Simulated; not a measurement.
# Cu3O: a trial structure relaxed

Where does Cu3O go from the start given, K3N type (P6_3/mcm, No. 193)?

Computed with an electronic-structure code (DFT PBE, scalar-relativistic, plane waves, PAW, unless a step's input says otherwise).

## (1) Starting point

The structure is hexagonal, space group P6_3/mcm (No. 193). Conventional cell: a = 5.273 Å, b = 5.273 Å, c = 5.134 Å, α = 90.00°, β = 90.00°, γ = 120.00°. Cu (site symmetry m2m) has 2 O at 1.88 Å as nearest neighbours. Around O (site symmetry -3m) lie 6 Cu at 1.88 Å.

Coordinates:

```cif
data_structure
_symmetry_space_group_name_H-M 'P 1'
_symmetry_Int_Tables_number 1
_cell_length_a 5.2733
_cell_length_b 5.2733
_cell_length_c 5.1340
_cell_angle_alpha 90.000
_cell_angle_beta 90.000
_cell_angle_gamma 120.000
_cell_volume 123.64
loop_
_atom_site_label
_atom_site_type_symbol
_atom_site_fract_x
_atom_site_fract_y
_atom_site_fract_z
_atom_site_occupancy
Cu1 Cu 0.26000 0.00000 0.25000 1
Cu2 Cu 0.26000 0.26000 0.75000 1
Cu3 Cu 0.00000 0.26000 0.25000 1
Cu4 Cu 0.74000 0.00000 0.75000 1
Cu5 Cu 0.74000 0.74000 0.25000 1
Cu6 Cu 0.00000 0.74000 0.75000 1
O1 O 0.00000 0.00000 0.00000 1
O2 O 0.00000 0.00000 0.50000 1
```

## (2) A first look at the start

input.yaml

```yaml
crystal:
  lattice:
    - [5.2732616758, 0.0, 0.0]
    - [-2.6366308379, 4.566778572, 0.0]
    - [0.0, 0.0, 5.1339566516]
  atoms:
    - { symbol: Cu, position: [0.26, 0.0, 0.25], spin: 1.0 }
    - { symbol: Cu, position: [0.26, 0.26, 0.75], spin: 1.0 }
    - { symbol: Cu, position: [0.0, 0.26, 0.25], spin: 1.0 }
    - { symbol: Cu, position: [0.74, 0.0, 0.75], spin: 1.0 }
    - { symbol: Cu, position: [0.74, 0.74, 0.25], spin: 1.0 }
    - { symbol: Cu, position: [0.0, 0.74, 0.75], spin: 1.0 }
    - { symbol: O, position: [0.0, 0.0, 0.0] }
    - { symbol: O, position: [0.0, 0.0, 0.5] }
basis:
  ecutwfc: 420
kpoints:
  mp_grid: { grid: [6, 6, 4] }
hamiltonian:
  xc: pbe
scf:
  occupations: { method: gaussian, width: 0.1 }
  lower_state_search: "off"
output:
  forces: true
  stress: true
  eigenvalues: true
  populations: true
magnetization:
  spin_polarized: true
```

Launch:

```
$ dft run input.yaml --threads 1 --pin off --max-ram 2560MiB --backend cpu --events-out ev --progress --plain --runs-dir out
```

Log, shortened:

```text
Warning: RAYON_NUM_THREADS=1 ignored (pool sized by the plan → 1); use --threads N
[...]
Pseudopotentials: kind: paw
Pseudopotential: Cu, paw, valence charge 19, recommended cutoff 420 eV (normal), Cu.paw
Pseudopotential: O, paw, valence charge 6, recommended cutoff 420 eV (normal), O.paw
Functional definition: PBE
[...]
Crystal: 8 atoms, lattice volume = 123.635 Å³
Basis set: ecut = 420 eV, 2435 PW (Γ), exchange–correlation on 72×72×72 points (8 copies of the dense FFT grid, shifted against one another)
Bands: 80, of which v1, the nominal top of the filled ones, is band 63 counted from 1 (62 counted from 0)
Symmetry: 24 space group operations
Space group: P63/mcm (ITA 193), of the structure as read, at distance tolerance 5.0e-5 Å
Magnetic group: BNS 193.253 (UNI 1483), of the structure as read, at distance tolerance 5.0e-5 Å
k-points: 21 of 144
[...]
WARN: the starting moments were not kept: the SCF closed with an absolute magnetisation of 2.5e-5 μB, where they sum to 6 μB in size (6 sites). That is at most 0.1 of that sum. Measured as dr2_m measures the in/out step, that magnetisation stands 4.2e-11 eV from none, at or under the [...]
  atom   3  Cu    -2.44562482     4.23594644     0.00000000
  atom   4  Cu    -4.89124964     0.00000000     0.00000000
  atom   5  Cu    -2.44562482    -4.23594644     0.00000000
  atom   6  Cu     2.44562482    -4.23594644     0.00000000
  atom   7  O      0.00000000     0.00000000    -0.00000000
  atom   8  O      0.00000000    -0.00000000     0.00000000
[...]
--- Stress (GPa, compression-positive) ---
       14.261785       0.000000       0.000000
        0.000000      14.261785       0.000000
        0.000000       0.000000      22.409003
  P = ⅓ Tr σ = 16.9775 GPa (169.775 kbar)
--- Band table (eV; the first three rows and the last of 42) ---
[...]
--- Löwdin populations: 8 sites ---
  site symbol       q [e]    m [muB]
     0     Cu     18.4911     0.0000
     1     Cu     18.4911     0.0000
     2     Cu     18.4911     0.0000
     3     Cu     18.4911     0.0000
     4     Cu     18.4911     0.0000
     5     Cu     18.4911     0.0000
     6      O      7.0864     0.0000
     7      O      7.0864     0.0000
  spilling = 0.006988 (of n_electrons = 126.000000)
```

Run time: 87 s. Hardware: 1 thread of an x86-64 CPU, shared host; peak memory 0.61 GiB.

Per atom:

```csv
atom,Löwdin electrons
Cu1,18.49
Cu2,18.49
Cu3,18.49
Cu4,18.49
Cu5,18.49
Cu6,18.49
O7,7.09
O8,7.09
```

The Löwdin counts miss 0.88 of the 126 electrons, which the atomic orbitals do not span, so they are no charges.

Read-out: pressure 17.0 GPa, largest force 4.89 eV/Å, gap on this mesh none (metal). With stress or forces this large, a rough relaxation on a coarse mesh goes ahead of the careful one.

[end of part 1 of 3]
